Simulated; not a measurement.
# Cu3P2: from a guess to a relaxed structure

Where does this trial cell of Cu3P2 go when cell and atoms are let free?

Program: an electronic-structure code. Level of theory: DFT PBE, scalar-relativistic, plane waves, PAW. These are calculated values, not measurements.

2 further runs of the same task are left out: 1 that didn't finish, 1 set aside as unsound or not needed.

**1. The starting structure**

The structure is cubic, space group Pm-3m (No. 221). The conventional cell has a = 4.556 Å, b = 4.556 Å, c = 4.556 Å, α = 90.00°, β = 90.00°, γ = 90.00°. Around Cu (site symmetry 4/mmm) lie 6 P at 2.28 to 3.22 Å and 8 Cu at 3.22 Å. Around P (site symmetry m-3m) lie 6 Cu at 2.28 Å. P (site symmetry m-3m) is surrounded by 12 Cu at 3.22 Å.

Structure file:

```
Cu P
1.0
     4.55557    0.00000    0.00000
     0.00000    4.55557    0.00000
     0.00000    0.00000    4.55557
Cu P
3 2
Direct
  0.00000 0.50000 0.50000
  0.50000 0.00000 0.50000
  0.50000 0.50000 0.00000
  0.50000 0.50000 0.50000
  0.00000 0.00000 0.00000
```

The cell is invented: random cell by space group and Wyckoff sites (Pm-3m, No. 221). The dimensions are guesses.

**2. A first look at the guess**

input.yaml

```yaml
crystal:
  lattice:
    - [4.55556984, 0.0, 0.0]
    - [0.0, 4.55556984, 0.0]
    - [0.0, 0.0, 4.55556984]
  atoms:
    - { symbol: Cu, position: [0.0, 0.5, 0.5] }
    - { symbol: Cu, position: [0.5, 0.0, 0.5] }
    - { symbol: Cu, position: [0.5, 0.5, 0.0] }
    - { symbol: P, position: [0.5, 0.5, 0.5] }
    - { symbol: P, position: [0.0, 0.0, 0.0] }
basis:
  ecutwfc: 420
kpoints:
  mp_grid: { grid: [4, 4, 4] }
hamiltonian:
  xc: pbe
scf:
  occupations: { method: gaussian, width: 0.1 }
  lower_state_search: "off"
output:
  forces: true
  stress: true
  eigenvalues: true
```

Started as:

```bash
> dft run input.yaml --threads 1 --pin off --max-ram 2048MiB --backend cpu --events-out ev --progress --plain --runs-dir out
```

What it wrote (excerpt; [...] marks lines left out):

```text
[...]
SCF converged after 8 iterations
Free energy (F): -21383.730902 eV
[...]
E sigma→0 (E₀):  -21383.709943 eV
Entropy (-TS):   -0.041919 eV (-8.384 meV/atom)
Fermi energy:    8.131223 eV
[...]
--- Forces (eV/Å), atoms counted from 1 ---
  atom   1  Cu     0.00000000    -0.00000000     0.00000000
  atom   2  Cu     0.00000000    -0.00000000     0.00000000
  atom   3  Cu    -0.00000000     0.00000000    -0.00000000
  atom   4  P      0.00000000    -0.00000000     0.00000000
  atom   5  P     -0.00000000     0.00000000    -0.00000000
[...]
--- Stress (GPa, compression-positive) ---
       -8.314418       0.000000       0.000000
       -0.000000      -8.314418       0.000000
        0.000000       0.000000      -8.314418
  P = ⅓ Tr σ = -8.3144 GPa (-83.144 kbar)
--- Band table (eV; the first three rows and the last of 10) ---
[...]
```

Run time: 2 s. Hardware: 1 thread of Intel Xeon Platinum 8488C (Sapphire Rapids), shared host; peak memory 0.4 GiB.

From the probe: pressure -8.3 GPa, largest force 0.00 eV/Å, gap on this mesh none (metal). A guess like this is first relaxed loosely on the coarse mesh.

**3. Rough relaxation on the coarse mesh**

Edit input.yaml of step 2 so:

```diff
@@ -24 +24,6 @@
   eigenvalues: true
+relax:
+  adjacent_minimum: "off"
+  f_tol: 0.04
+  max_steps: 70
+  cell: { stress_tol: 0.4 }
```

Started as:

```bash
> dft run input.yaml --threads 1 --pin off --max-ram 2048MiB --backend cpu --events-out ev --progress --plain --runs-dir out
```

What it wrote:

```text
Warning: RAYON_NUM_THREADS=1 ignored (pool sized by the plan → 1); use --threads N
Engine: dft, x86_64-unknown-linux-gnu
Pseudopotentials: kind: paw
Pseudopotential: Cu, paw, valence charge 19, recommended cutoff 420 eV (normal), Cu.paw
Pseudopotential: P, paw, valence charge 5, recommended cutoff 420 eV (normal), P.paw
Functional definition: PBE
  parameter kappa = 0.804
  parameter beta = 0.06672455060314922
  exchange = pbe_x(kappa = kappa, mu = beta*pi^2/3)
  correlation = pbe_c(beta = beta)
Crystal: 5 atoms, lattice volume = 94.543 Å³
Basis set: ecut = 420 eV, 1839 PW (Γ), exchange–correlation on 64×64×64 points (8 copies of the dense FFT grid, shifted against one another)
Bands: 41, of which v1, the nominal top of the filled ones, is band 34 counted from 1 (33 counted from 0)
Symmetry: 48 space group operations
Space group: Pm-3m (ITA 221), of the structure as read, at distance tolerance 4.6e-5 Å
k-points: 10 of 64
Non-local potential: Cu, projectors of the file, l = 0: 3, l = 1: 2, l = 2: 3, l = 3: 1
Non-local potential: P, projectors of the file, l = 0: 2, l = 1: 2, l = 2: 2
PAW form: soft (Blöchl's): semilocal exchange-correlation on the pseudo side does not see the compensation charge
PAW one-centre angular grid: Cu, 590 points (default); XC on 64 Gauss nodes
PAW one-centre angular grid: P, 110 points (default); XC on 64 Gauss nodes
Initial density: superposition of atomic densities (neutral atoms: chi_scale 0, normalization atom), corrected by the library's trained network
Initial wavefunctions: pseudopotential atomic-orbital guess
Functional: x = pbe(κ = 0.804, μ = 0.2195149727645171), c = pbe(β = 0.06672455060314922)
SCF iter   1: F=—  HF=-21383.733453 eV  |F-HF|=—  |Δ(HF+E_count)|=         —  Δρ=2.30e-3  dr2=1.61e-2  ethr=1.77e-3  ⟨swp⟩=6.4  Hψ=1711  notcnv=0  defer=4
preconditioner: auto → Kerker (q_TF=auto, 2.576 Å⁻¹)  [metal: Δε(μ)=0.091 eV  Ē_g=7.048 eV  σ=0.100 eV  W_gap=0.46  n_scr=26 (ndim 8)  ℏωp=25.0 eV  f_vac=0.000  D(μ)=8.87/eV (n_scr^D=92)]
SCF iter   2: F=—  HF=-21383.731816 eV  |F-HF|=—  |Δ(HF+E_count)|=   1.64e-3  Δρ=1.38e-3  dr2=5.92e-3  ethr=2.41e-5  ⟨swp⟩=2.0  Hψ=679  notcnv=0  defer=4
SCF iter   3: F=—  HF=-21383.730947 eV  |F-HF|=—  |Δ(HF+E_count)|=   8.69e-4  Δρ=3.04e-4  dr2=3.38e-4  ethr=8.83e-6  ⟨swp⟩=1.8  Hψ=425  notcnv=0  defer=4
SCF iter   4: F=—  HF=-21383.730929 eV  |F-HF|=—  |Δ(HF+E_count)|=   1.79e-5  Δρ=1.06e-4  dr2=1.05e-5  ethr=5.05e-7  ⟨swp⟩=2.1  Hψ=600  notcnv=0  defer=4
SCF iter   5: F=—  HF=-21383.730906 eV  |F-HF|=—  |Δ(HF+E_count)|=   2.34e-5  Δρ=1.69e-4  dr2=1.61e-5  ethr=1.56e-8  ⟨swp⟩=2.3  Hψ=739  notcnv=0  defer=4
SCF iter   6: F=—  HF=-21383.730903 eV  |F-HF|=—  |Δ(HF+E_count)|=   3.37e-6  Δρ=2.26e-5  dr2=1.58e-6  ethr=1.56e-8  ⟨swp⟩=2.0  Hψ=578  notcnv=0  defer=4
SCF iter   7: F=—  HF=-21383.730902 eV  |F-HF|=—  |Δ(HF+E_count)|=   1.53e-7  Δρ=9.65e-6  dr2=1.47e-7  ethr=2.35e-9  ⟨swp⟩=2.1  Hψ=579  notcnv=0  defer=4
SCF iter   8: F=-21383.730902 eV  HF=-21383.730902 eV  |F-HF|=2.68e-8  |Δ(HF+E_count)|=  9.24e-10  Δρ=4.12e-6  dr2=2.74e-8  ethr=1.49e-10  ⟨swp⟩=9.5  Hψ=1677  notcnv=0
SCF 1 converged in 8 iterations: F = -21383.730902 eV  dr2 = 2.74e-8
relax step   1: F+E_penalty+E_count = -21383.73090240 eV  Δ(F+E_penalty+E_count) = +0.000e0 eV  max|allowed force component| = 8.670e-29 eV/Å  Δτ_max = 0.0000 Å  P = -8.314 GPa  Ω = 94.543 Å³  (8 SCF iters, dr2 threshold 1.00e-7 eV, accepted)
Crystal: 5 atoms, lattice volume = 87.717 Å³
Basis set: ecut = 420 eV, 1743 PW (Γ), exchange–correlation on 64×64×64 points (8 copies of the dense FFT grid, shifted against one another)
Initial density: handed on by an earlier stage of this run
Initial wavefunctions: those handed on with the density
iter 1 solved again at ethr=4.32e-4 eV; its pass at ethr=3.10e-3 eV (dr2=2.89e-1 eV) is discarded
SCF iter   1: F=—  HF=-21384.057995 eV  |F-HF|=—  |Δ(HF+E_count)|=         —  Δρ=2.06e-2  dr2=2.94e-1  ethr=4.32e-4  ⟨swp⟩=1.7  Hψ=1873  notcnv=0
preconditioner: auto → Resta (q_TF=auto, 2.608 Å⁻¹)  ε∞=13.7  [insulator: Δε(μ)=0.111 eV  Ē_g=7.298 eV  σ=0.100 eV  W_gap=0.55  n_scr=26 (ndim 8)  ℏωp=26.0 eV  f_vac=0.000  D(μ)=7.84/eV (n_scr^D=92)  ε∞_Penn≈13.7]
SCF iter   2: F=—  HF=-21384.015364 eV  |F-HF|=—  |Δ(HF+E_count)|=   4.26e-2  Δρ=3.78e-3  dr2=2.01e-2  ethr=4.32e-4  ⟨swp⟩=2.1  Hψ=634  notcnv=0
SCF iter   3: F=—  HF=-21384.008270 eV  |F-HF|=—  |Δ(HF+E_count)|=   7.09e-3  Δρ=3.00e-3  dr2=9.73e-3  ethr=3.00e-5  ⟨swp⟩=2.1  Hψ=641  notcnv=0
SCF iter   4: F=—  HF=-21384.006484 eV  |F-HF|=—  |Δ(HF+E_count)|=   1.79e-3  Δρ=6.18e-4  dr2=2.44e-4  ethr=1.45e-5  ⟨swp⟩=2.1  Hψ=551  notcnv=0  defer=1
SCF iter   5: F=—  HF=-21384.006630 eV  |F-HF|=—  |Δ(HF+E_count)|=   1.45e-4  Δρ=8.10e-5  dr2=1.19e-5  ethr=3.64e-7  ⟨swp⟩=2.0  Hψ=650  notcnv=0  defer=1
SCF iter   6: F=—  HF=-21384.006631 eV  |F-HF|=—  |Δ(HF+E_count)|=   1.37e-6  Δρ=2.69e-5  dr2=8.63e-7  ethr=1.77e-8  ⟨swp⟩=2.0  Hψ=613  notcnv=0  defer=1
SCF iter   7: F=-21384.006631 eV  HF=-21384.006631 eV  |F-HF|=1.20e-8  |Δ(HF+E_count)|=   1.26e-7  Δρ=9.53e-6  dr2=1.00e-7  ethr=7.46e-10  ⟨swp⟩=9.9  Hψ=1956  notcnv=0
SCF 2 converged in 7 iterations: F = -21384.006631 eV  dr2 = 1.00e-7
relax step   2: F+E_penalty+E_count = -21384.00663078 eV  Δ(F+E_penalty+E_count) = -2.757e-1 eV  max|allowed force component| = 2.849e-29 eV/Å  Δτ_max = 0.0000 Å  P = -4.182 GPa  Ω = 87.717 Å³  energy of the carried Pulay correction = +2.466e-3 eV  (7 SCF iters, dr2 threshold 5.00e-7 eV, accepted)
Crystal: 5 atoms, lattice volume = 81.751 Å³
Basis set: ecut = 420 eV, 1575 PW (Γ), exchange–correlation on 64×64×64 points (8 copies of the dense FFT grid, shifted against one another)
iter 1 solved again at ethr=3.91e-4 eV; its pass at ethr=3.10e-3 eV (dr2=2.62e-1 eV) is discarded
SCF iter   1: F=—  HF=-21384.115412 eV  |F-HF|=—  |Δ(HF+E_count)|=         —  Δρ=2.03e-2  dr2=2.66e-1  ethr=3.91e-4  ⟨swp⟩=1.7  Hψ=1907  notcnv=0
preconditioner: auto → Resta (q_TF=auto, 2.639 Å⁻¹)  ε∞=13.3  [insulator: Δε(μ)=0.120 eV  Ē_g=7.674 eV  σ=0.100 eV  W_gap=0.60  n_scr=26 (ndim 8)  ℏωp=26.9 eV  f_vac=0.000  D(μ)=7.65/eV (n_scr^D=92)  ε∞_Penn≈13.3]
SCF iter   2: F=—  HF=-21384.075415 eV  |F-HF|=—  |Δ(HF+E_count)|=   4.00e-2  Δρ=3.76e-3  dr2=1.84e-2  ethr=3.91e-4  ⟨swp⟩=2.1  Hψ=629  notcnv=0
SCF iter   3: F=—  HF=-21384.068464 eV  |F-HF|=—  |Δ(HF+E_count)|=   6.95e-3  Δρ=3.04e-3  dr2=9.20e-3  ethr=2.75e-5  ⟨swp⟩=2.0  Hψ=644  notcnv=0
SCF iter   4: F=—  HF=-21384.066750 eV  |F-HF|=—  |Δ(HF+E_count)|=   1.71e-3  Δρ=6.79e-4  dr2=2.60e-4  ethr=1.37e-5  ⟨swp⟩=2.1  Hψ=565  notcnv=0  defer=1
SCF iter   5: F=—  HF=-21384.066916 eV  |F-HF|=—  |Δ(HF+E_count)|=   1.65e-4  Δρ=1.01e-4  dr2=1.37e-5  ethr=3.88e-7  ⟨swp⟩=2.0  Hψ=651  notcnv=0  defer=1
SCF iter   6: F=—  HF=-21384.066917 eV  |F-HF|=—  |Δ(HF+E_count)|=   1.45e-6  Δρ=3.05e-5  dr2=1.04e-6  ethr=2.05e-8  ⟨swp⟩=2.0  Hψ=613  notcnv=0  defer=1
SCF iter   7: F=-21384.066917 eV  HF=-21384.066917 eV  |F-HF|=1.28e-8  |Δ(HF+E_count)|=   1.52e-7  Δρ=1.10e-5  dr2=1.18e-7  ethr=7.46e-10  ⟨swp⟩=9.4  Hψ=1962  notcnv=0
SCF 3 converged in 7 iterations: F = -21384.066917 eV  dr2 = 1.18e-7
relax step   3: F+E_penalty+E_count = -21384.06691693 eV  Δ(F+E_penalty+E_count) = -6.029e-2 eV  max|allowed force component| = 1.708e-28 eV/Å  Δτ_max = 0.0000 Å  P = +1.454 GPa  Ω = 81.751 Å³  energy of the carried Pulay correction = +4.779e-3 eV  (7 SCF iters, dr2 threshold 5.00e-7 eV, accepted)
Crystal: 5 atoms, lattice volume = 83.211 Å³
Basis set: ecut = 420 eV, 1647 PW (Γ), exchange–correlation on 64×64×64 points (8 copies of the dense FFT grid, shifted against one another)
iter 1 solved again at ethr=2.71e-5 eV; its pass at ethr=3.10e-3 eV (dr2=1.82e-2 eV) is discarded
SCF iter   1: F=—  HF=-21384.075578 eV  |F-HF|=—  |Δ(HF+E_count)|=         —  Δρ=5.26e-3  dr2=1.84e-2  ethr=2.71e-5  ⟨swp⟩=1.5  Hψ=1835  notcnv=0
preconditioner: auto → Kerker (q_TF=auto, 2.632 Å⁻¹)  [metal: Δε(μ)=0.087 eV  Ē_g=7.739 eV  σ=0.100 eV  W_gap=0.45  n_scr=26 (ndim 8)  ℏωp=26.7 eV  f_vac=0.000  D(μ)=8.19/eV (n_scr^D=92)]
SCF iter   2: F=—  HF=-21384.072830 eV  |F-HF|=—  |Δ(HF+E_count)|=   2.75e-3  Δρ=1.02e-3  dr2=1.44e-3  ethr=2.71e-5  ⟨swp⟩=2.6  Hψ=616  notcnv=0
SCF iter   3: F=—  HF=-21384.072307 eV  |F-HF|=—  |Δ(HF+E_count)|=   5.23e-4  Δρ=8.40e-4  dr2=7.75e-4  ethr=2.14e-6  ⟨swp⟩=2.0  Hψ=592  notcnv=0
SCF iter   4: F=—  HF=-21384.072157 eV  |F-HF|=—  |Δ(HF+E_count)|=   1.49e-4  Δρ=2.21e-4  dr2=3.72e-5  ethr=1.16e-6  ⟨swp⟩=2.0  Hψ=568  notcnv=0
SCF iter   5: F=—  HF=-21384.072173 eV  |F-HF|=—  |Δ(HF+E_count)|=   1.59e-5  Δρ=3.66e-5  dr2=2.52e-6  ethr=5.56e-8  ⟨swp⟩=2.0  Hψ=641  notcnv=0
SCF iter   6: F=-21384.072173 eV  HF=-21384.072173 eV  |F-HF|=1.89e-7  |Δ(HF+E_count)|=   2.79e-7  Δρ=1.15e-5  dr2=2.31e-7  ethr=7.46e-10  ⟨swp⟩=8.6  Hψ=1888  notcnv=0
SCF 4 converged in 6 iterations: F = -21384.072173 eV  dr2 = 2.31e-7
relax step   4: F+E_penalty+E_count = -21384.07217327 eV  Δ(F+E_penalty+E_count) = -5.256e-3 eV  max|allowed force component| = 1.560e-28 eV/Å  Δτ_max = 0.0000 Å  P = -0.146 GPa  Ω = 83.211 Å³  energy of the carried Pulay correction = +4.198e-3 eV  (6 SCF iters, dr2 threshold 5.00e-7 eV, accepted)
Basis set: ecut = 420 eV, 1647 PW (Γ), exchange–correlation on 60×60×60 points (8 copies of the dense FFT grid, shifted against one another)
Initial wavefunctions: pseudopotential atomic-orbital guess (no wavefunctions were taken with the density)
iter 1 solved again at ethr=1.11e-7 eV; its pass at ethr=3.10e-3 eV (dr2=7.41e-5 eV) is discarded
SCF iter   1: F=—  HF=-21384.067547 eV  |F-HF|=—  |Δ(HF+E_count)|=         —  Δρ=2.45e-4  dr2=9.04e-6  ethr=1.11e-7  ⟨swp⟩=3.7  Hψ=2853  notcnv=0
preconditioner: auto → Resta (q_TF=auto, 2.632 Å⁻¹)  ε∞=13.0  [insulator: Δε(μ)=0.101 eV  Ē_g=7.705 eV  σ=0.100 eV  W_gap=0.51  n_scr=26 (ndim 8)  ℏωp=26.7 eV  f_vac=0.000  D(μ)=8.02/eV (n_scr^D=92)  ε∞_Penn≈13.0]
SCF iter   2: F=—  HF=-21384.067543 eV  |F-HF|=—  |Δ(HF+E_count)|=   4.00e-6  Δρ=2.34e-4  dr2=2.62e-5  ethr=1.35e-8  ⟨swp⟩=2.0  Hψ=752  notcnv=0
SCF iter   3: F=—  HF=-21384.067510 eV  |F-HF|=—  |Δ(HF+E_count)|=   3.35e-5  Δρ=5.98e-5  dr2=1.21e-6  ethr=1.35e-8  ⟨swp⟩=2.0  Hψ=598  notcnv=0
SCF iter   4: F=—  HF=-21384.067525 eV  |F-HF|=—  |Δ(HF+E_count)|=   1.48e-5  Δρ=5.88e-6  dr2=1.87e-8  ethr=1.80e-9  ⟨swp⟩=2.0  Hψ=624  notcnv=0
SCF iter   5: F=—  HF=-21384.067525 eV  |F-HF|=—  |Δ(HF+E_count)|=   6.89e-8  Δρ=2.02e-6  dr2=3.54e-9  ethr=2.79e-11  ⟨swp⟩=3.0  Hψ=911  notcnv=0
SCF iter   6: F=-21384.067525 eV  HF=-21384.067525 eV  |F-HF|=2.55e-11  |Δ(HF+E_count)|=   1.98e-9  Δρ=6.84e-7  dr2=4.69e-10  ethr=4.78e-12  ⟨swp⟩=6.8  Hψ=1639  notcnv=0
SCF 5 converged in 6 iterations: F = -21384.067525 eV  dr2 = 4.69e-10
relax step   5: F+E_penalty+E_count = -21384.06752465 eV  Δ(F+E_penalty+E_count) = +4.649e-3 eV  max|allowed force component| = 1.622e-28 eV/Å  Δτ_max = 0.0000 Å  P = -0.140 GPa  Ω = 83.211 Å³  stress off target by 1.40e-1 GPa  SCF on the basis re-selected at this cell (its energy is not comparable with the rows above)  (6 SCF iters)
basis re-selected at this cell: Δ(F+E_penalty+E_count) = +4.649e-3 eV, ΔP = +0.007 GPa vs the last step (what re-selecting the basis moved, of the pressure what is left beyond the Pulay correction that the steps carried, after the strain that the cell walked since its last selection, with what the two solves' SCF thresholds leave and, on support functions, any second-order correction that the steps lacked; it is no measure of the basis error at this ecutwfc). The dense FFT grid was sized anew with the basis: this SCF ran on 30×30×30 points, the steps before it on 32×32×32, so part of this shift can come from that change (see relax.cell in the input reference). This SCF's stress stands 1.40e-1 GPa from its target on what of the cell is left free (relax.cell.stress_tol is 4.00e-1 GPa) and its largest allowed force component is 1.62e-28 eV/Å (relax.f_tol is 4.00e-2 eV/Å): within both
SCF converged after 6 iterations
Free energy (F): -21384.067525 eV
Harris-Foulkes:  -21384.067525 eV  (|F-HF|=2.55e-11)
Internal energy: -21384.027433 eV  (E = F + TS)
E sigma→0 (E₀):  -21384.047479 eV
Entropy (-TS):   -0.040092 eV (-8.018 meV/atom)
Fermi energy:    9.954533 eV
--- Per-component energies (eV) ---
  E_band       = -1431.387774
  E_kinetic    = 1035.251317
  E_local      = -16253.667797  (includes V_loc(G=0)·N_el)
  E_nonlocal   = 1251.481640
  E_hartree    = 7194.312759
  E_xc         = -386.203873
  E_vxc        = -460.912552  (∫ρ·V_xc dr)
  E_paw        = -6139.053372  (= ΣΔE_a)
  E_vpaw       = -1392.165519  (= ΣTr[D̂ρ^β])
  E_aug_tail   = 0.000823  (compensation charges beyond the density's cutoff)
  E_ewald      = -8086.148929
  E_smearing   = -0.040092  (= −TS)
  E_closure    = -0.000000  (closes the sum)
  Σ components = -21384.067525   (vs F -21384.067525, Δ=0.00e0)
--- Forces (eV/Å), atoms counted from 1 ---
  atom   1  Cu    -0.00000000     0.00000000    -0.00000000
  atom   2  Cu    -0.00000000    -0.00000000     0.00000000
  atom   3  Cu     0.00000000    -0.00000000    -0.00000000
  atom   4  P     -0.00000000     0.00000000    -0.00000000
  atom   5  P      0.00000000    -0.00000000     0.00000000
  max |Σ_I F_I| component: 1.15e-28 eV/Å
--- Stress (GPa, compression-positive) ---
       -0.139692       0.000000       0.000000
        0.000000      -0.139692      -0.000000
        0.000000      -0.000000      -0.139692
  P = ⅓ Tr σ = -0.1397 GPa (-1.397 kbar)
--- Band table (eV; the first three rows and the last of 10) ---
  k-point 0: bands = ["-102.7578", "-102.7573", "-102.7573", "-60.3861", "-60.3861", "-60.3861", "-60.0216", "-60.0216", "-60.0216", "-60.0209", "-60.0209", "-60.0209", "-2.7644", "0.4771", "6.0983", "6.0983", "6.0983", "6.2128", "6.2128", "6.2128", "6.6766", "6.6766", "6.7935", "6.7935", "7.3855", "7.3855", "7.3855", "7.5195", "7.5257", "7.5257", "7.5257", "7.7604", "9.8625", "9.8625", "9.8625", "11.3340", "11.3340", "13.5429", "18.1255", "18.1255", "18.1255"]
  k-point 1: bands = ["-102.7577", "-102.7574", "-102.7573", "-60.3862", "-60.3861", "-60.3861", "-60.0216", "-60.0215", "-60.0215", "-60.0210", "-60.0210", "-60.0209", "-2.4829", "0.3682", "4.7597", "5.7733", "5.7733", "6.2472", "6.2894", "6.3912", "6.3912", "6.6828", "6.9513", "7.0945", "7.3204", "7.3204", "7.3547", "7.5258", "7.6814", "7.7610", "7.9211", "7.9211", "9.5018", "9.8846", "9.8846", "11.6065", "13.0402", "14.9743", "15.5081", "16.2551", "16.2551"]
  k-point 2: bands = ["-102.7577", "-102.7574", "-102.7573", "-60.3863", "-60.3861", "-60.3861", "-60.0216", "-60.0212", "-60.0212", "-60.0212", "-60.0212", "-60.0208", "-2.1082", "0.1022", "4.2825", "5.5882", "5.6149", "5.6149", "6.2838", "6.4141", "6.4141", "6.6880", "7.1757", "7.1982", "7.2473", "7.2473", "7.3217", "7.5260", "7.5397", "7.8259", "8.4822", "8.4822", "9.3436", "9.6895", "9.6895", "12.1206", "13.9484", "15.1549", "16.3621", "16.3621", "16.5055"]
  k-point 9: bands = ["-102.7574", "-102.7574", "-102.7574", "-60.3922", "-60.3834", "-60.3834", "-60.0240", "-60.0240", "-60.0240", "-60.0185", "-60.0185", "-60.0185", "-1.0261", "0.7537", "3.5061", "3.5061", "3.5061", "6.7957", "6.7957", "6.7957", "6.9387", "6.9387", "6.9387", "6.9732", "6.9732", "6.9732", "7.4316", "7.5186", "7.5186", "7.6303", "7.6303", "7.6303", "8.8045", "8.8045", "8.8045", "15.7302", "15.7302", "15.7302", "17.7652", "17.7652", "17.7652"]
--- Relaxed structure (4 steps of the walk, 4 accepted, 1 SCFs on fresh bases) ---
  F+E_penalty+E_count = -21384.06752465 eV   max|allowed force component| = 1.622e-28 eV/Å   (the final SCF, on the basis selected at the relaxed cell)
  cell:  # Å, volume = 83.2114 Å³
    - [4.3657716873179435, 2.0222264416065976e-33, -3.851859888774472e-34]
    - [3.3061797378647544e-33, 4.3657716873179435, -1.2839532962581572e-34]
    - [-1.1555579666323415e-33, -1.2839532962581572e-34, 4.3657716873179435]
  atoms:
    - { symbol: Cu, position: [-3.875334687292684e-36, 0.49999999999999994, 0.49999999999999994] }
    - { symbol: Cu, position: [0.49999999999999994, -4.183599947622667e-37, 0.49999999999999994] }
    - { symbol: Cu, position: [0.49999999999999994, 0.49999999999999994, -6.605684119701424e-38] }
    - { symbol: P, position: [0.49999999999999994, 0.49999999999999994, 0.49999999999999994] }
    - { symbol: P, position: [2.2899704971606598e-36, -8.80757883118218e-38, -3.963410476923752e-37] }
```

Wall time 15 s (1 thread of Intel Xeon Platinum 8488C (Sapphire Rapids), shared host); peak memory 0.43 GiB.

Relaxation path:

| step | energy from step 1 (eV/cell) | largest force component (eV/Å) | pressure (GPa) | volume (Å³) |
| --- | --- | --- | --- | --- |
| 1 | 0.0000 | 0.0000 | -8.31 | 94.54 |
| 2 | -0.2757 | 0.0000 | -4.18 | 87.72 |
| 3 | -0.3360 | 0.0000 | 1.45 | 81.75 |
| 4 | -0.3413 | 0.0000 | -0.15 | 83.21 |
| 5 | -0.3366 | 0.0000 | -0.14 | 83.21 |

Step 1 is the start. Step 5 repeats the geometry before it on a plane-wave basis chosen anew for that cell, so its energy need not be comparable with the rows above.

|  | before | after | change |
| --- | --- | --- | --- |
| a (Å) | 4.556 | 4.366 | -4.2 % |
| b (Å) | 4.556 | 4.366 | -4.2 % |
| c (Å) | 4.556 | 4.366 | -4.2 % |
| volume (Å³/atom) | 18.91 | 16.64 | -12.0 % |
| shortest distance (Å) | 2.278 | 2.183 | -4.2 % |
| space group (0.01 Å) | Pm-3m | Pm-3m | same |

Forces and stress were held to the start's 48 operations: a distortion of lower symmetry was not tested.

(Part 1 of 3 ends here.)
